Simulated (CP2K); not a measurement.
# SiCl3O (SMILES [O][Si](Cl)(Cl)Cl): PM6

What is the energy change on altering one bond length of SiCl3O at PM6? 

The calculation is run with CP2K 2026.2.

14 further runs of the same task are left out: 13 that didn't finish, 1 set aside as unsound or not needed.

## Step 1: The molecule

The species is SiCl3O (5 atoms), meant as a doublet with charge 0. SMILES: `[O][Si](Cl)(Cl)Cl`. The coordinates come from a PBE0-D4/def2-TZVP relaxation.

Bond lengths: O1–Si2 1.645 Å, Si2–Cl3 2.018 Å, Si2–Cl4 2.020 Å, Si2–Cl5 2.018 Å. Angles: O1–Si2–Cl3 111.8°, O1–Si2–Cl4 100.7°, O1–Si2–Cl5 111.8°, Cl3–Si2–Cl4 111.9°, Cl3–Si2–Cl5 108.6°, Cl4–Si2–Cl5 111.9°.

## Step 2: The energy at PM6

run.inp reads:

```
&GLOBAL
  PROJECT run
  RUN_TYPE ENERGY
  PRINT_LEVEL MEDIUM
&END GLOBAL

&FORCE_EVAL
  METHOD QUICKSTEP
  &DFT
    MULTIPLICITY 2
    UKS T
    # Quickstep
    &QS
      METHOD PM6
      EPS_DEFAULT 1.0E-10
      &SE
        &COULOMB
          CUTOFF [angstrom] 50
          RC_RANGE [angstrom] 0
        &END COULOMB
        &EXCHANGE
          CUTOFF [angstrom] 50
          RC_RANGE [angstrom] 0
        &END EXCHANGE
      &END SE
    &END QS
    # isolated system
    &POISSON
      PERIODIC NONE
      POISSON_SOLVER ANALYTIC
    &END POISSON
    &SCF
      SCF_GUESS ATOMIC
      EPS_SCF 1.0E-07
      MAX_SCF 40
      &OT
        MINIMIZER CG
        PRECONDITIONER FULL_SINGLE_INVERSE
      &END OT
      &OUTER_SCF
        EPS_SCF 1.0E-07
        MAX_SCF 10
      &END OUTER_SCF
    &END SCF
    # extra output
    &PRINT
      &MOMENTS
        PERIODIC F
        REFERENCE COM
        MAX_MOMENT 1
      &END MOMENTS
      &MO_CUBES
        NLUMO 3
        NHOMO -1
        WRITE_CUBE F
      &END MO_CUBES
      &HIRSHFELD OFF
      &END HIRSHFELD
    &END PRINT
  &END DFT
  &SUBSYS
    &CELL
      ABC 18.8 18.7 18.5
      PERIODIC NONE
    &END CELL
    &COORD
      O     10.345450     8.199000    10.489000
      Si     9.569050     9.251000     9.490700
      Cl     7.993950    10.125400    10.400200
      Cl     8.987650     8.004300     8.011000
      Cl    10.806050    10.695700     8.816100
    &END COORD
  &END SUBSYS
&END FORCE_EVAL
```

The run is started by

```bash
OMP_NUM_THREADS=1 cp2k.psmp -i run.inp > run.out 2>&1
```

Log:

```text
CP2K| version string:                                       CP2K version 2026.2
[...]
 GLOBAL| Method name                                                        CP2K
[...]
 GLOBAL| Run type                                                         ENERGY
[...]
                             - Atoms:                                          5
[...]
                             - Spherical basis functions:                     40
[...]
 Number of electrons:                                                         16
[...]
     1 OT CG       0.80E-01    0.1     0.09044841       -38.5525285073 -3.86E+01
[...]
     8 OT CG       0.12E+01    0.0     0.00000010       -41.5382244457 -8.77E-12
  *** SCF run converged in     8 steps ***
  Core-core repulsion energy [eV]:                           1732.74611917829520
  Core Hamiltonian energy [eV]:                             -1810.42146653925329
  Two-electron integral energy [eV]:                        -2105.27444550248538
  Electronic energy [eV]:                                   -2863.05868929049620
  Total energy [eV]:                                        -1130.31257011220100
  Atomic reference energy [eV]:                              1125.33794671276928
  Heat of formation [kcal/mol]:                              -114.71754993732858
[...]
 SE_DIPOLE| Moment [Debye]          0.25307103      -0.09036954       0.41854034
 SE_DIPOLE| Derivative [a.u.]       0.00000000       0.00000000       0.00000000
 *** WARNING in qs_scf_post_se.F:140 :: Printing of MO cube files not ***
 *** implemented for Semi-Empirical method.                           ***
 ENERGY| Total FORCE_EVAL ( QS ) energy [hartree]            -41.538224445717198
[...]
```

Wall time 4.8 s (1 thread of Intel Xeon at 2.50GHz (Skylake/Cascade Lake), shared host); peak memory 0.19 GiB.

## Step 3: The distorted shape at the same level

mol.inp reads:

```
&GLOBAL
  PROJECT mol
  RUN_TYPE ENERGY
  PRINT_LEVEL MEDIUM
&END GLOBAL
&FORCE_EVAL
  METHOD QS
  &DFT
    CHARGE 0
    MULTIPLICITY 2
    SPIN_POLARIZED T
    &QS
      METHOD PM6
      EPS_DEFAULT 1.0E-10
      &SE
        &COULOMB
          CUTOFF [angstrom] 50
          RC_RANGE [angstrom] 0
        &END COULOMB
        &EXCHANGE
          CUTOFF [angstrom] 50
          RC_RANGE [angstrom] 0
        &END EXCHANGE
      &END SE
    &END QS
    &POISSON
      PERIODIC NONE
      POISSON_SOLVER ANALYTIC
    &END POISSON
    &SCF
      SCF_GUESS ATOMIC
      EPS_SCF 1.0E-07
      MAX_SCF 40
      &OT ON
        MINIMIZER CG
        PRECONDITIONER FULL_SINGLE_INVERSE
      &END OT
      &OUTER_SCF
        EPS_SCF 1.0E-07
        MAX_SCF 10
      &END OUTER_SCF
    &END SCF
    # extra output
    &PRINT
      &MOMENTS
        PERIODIC F
        REFERENCE COM
        MAX_MOMENT 1
      &END MOMENTS
      &MO_CUBES
        NLUMO 3
        NHOMO -1
        WRITE_CUBE F
      &END MO_CUBES
      &HIRSHFELD OFF
      &END HIRSHFELD
    &END PRINT
  &END DFT
  &SUBSYS
    &CELL
      ABC [angstrom] 19.8 19.8 18.5
      PERIODIC NONE
    &END CELL
    &COORD
      O     10.350662     8.171134    10.489000
      Si     9.574262     9.223134     9.490700
      Cl     7.999162    10.097534    10.400200
      Cl     8.992862     7.976434     8.011000
      Cl    11.800838    11.823566     8.276433
    &END COORD
  &END SUBSYS
&END FORCE_EVAL
```

The run is started by

```bash
OMP_NUM_THREADS=1 cp2k.psmp -i mol.inp -o mol.out
```

Log:

```text
CP2K| version string:                                       CP2K version 2026.2
[...]
 GLOBAL| Method name                                                        CP2K
[...]
 GLOBAL| Run type                                                         ENERGY
[...]
                             - Atoms:                                          5
[...]
                             - Spherical basis functions:                     40
[...]
 Number of electrons:                                                         16
[...]
     1 OT CG       0.80E-01    0.0     0.09180206       -38.6366762211 -3.86E+01
[...]
     9 OT CG       0.90E+00    0.0     0.00000010       -41.4484365896 -5.61E-12
  *** SCF run converged in     9 steps ***
  Core-core repulsion energy [eV]:                           1520.74637108122988
  Core Hamiltonian energy [eV]:                             -1814.31618527366504
  Two-electron integral energy [eV]:                        -1668.59900820003577
  Electronic energy [eV]:                                   -2648.61568937368293
  Total energy [eV]:                                        -1127.86931829245304
  Atomic reference energy [eV]:                              1125.33794671276928
  Heat of formation [kcal/mol]:                               -58.37482001862961
[...]
 SE_DIPOLE| Moment [Debye]         -0.02496775      -4.33446652       3.02164353
 SE_DIPOLE| Derivative [a.u.]       0.00000000       0.00000000       0.00000000
 *** WARNING in qs_scf_post_se.F:140 :: Printing of MO cube files not ***
 *** implemented for Semi-Empirical method.                           ***
 ENERGY| Total FORCE_EVAL ( QS ) energy [hartree]            -41.448436589552749
[...]
```

It took 5.7 s on 1 thread of Intel Xeon at 2.50GHz (Skylake/Cascade Lake), shared host; peak memory 0.19 GiB.

## Step 4: Results

Level: PM6.

```
                                                           quantity            value
                                          first shape: total energy     -41.53822 Eh
                                         first shape: dipole moment           0.50 D
                                     first shape: heat of formation  -114.7 kcal/mol
                                      distorted shape: total energy     -41.44844 Eh
                                     distorted shape: dipole moment           5.28 D
                                 distorted shape: heat of formation   -58.4 kcal/mol
energy change with the Si2–Cl5 bond stretched from 2.018 to 3.632 Å         2.443 eV
```

In words: With the Si2–Cl5 bond stretched from 2.018 to 3.632 Å the energy rises by 2.44 eV (56 kcal/mol). The first shape isn't relaxed at this level, so the change isn't measured from a minimum.
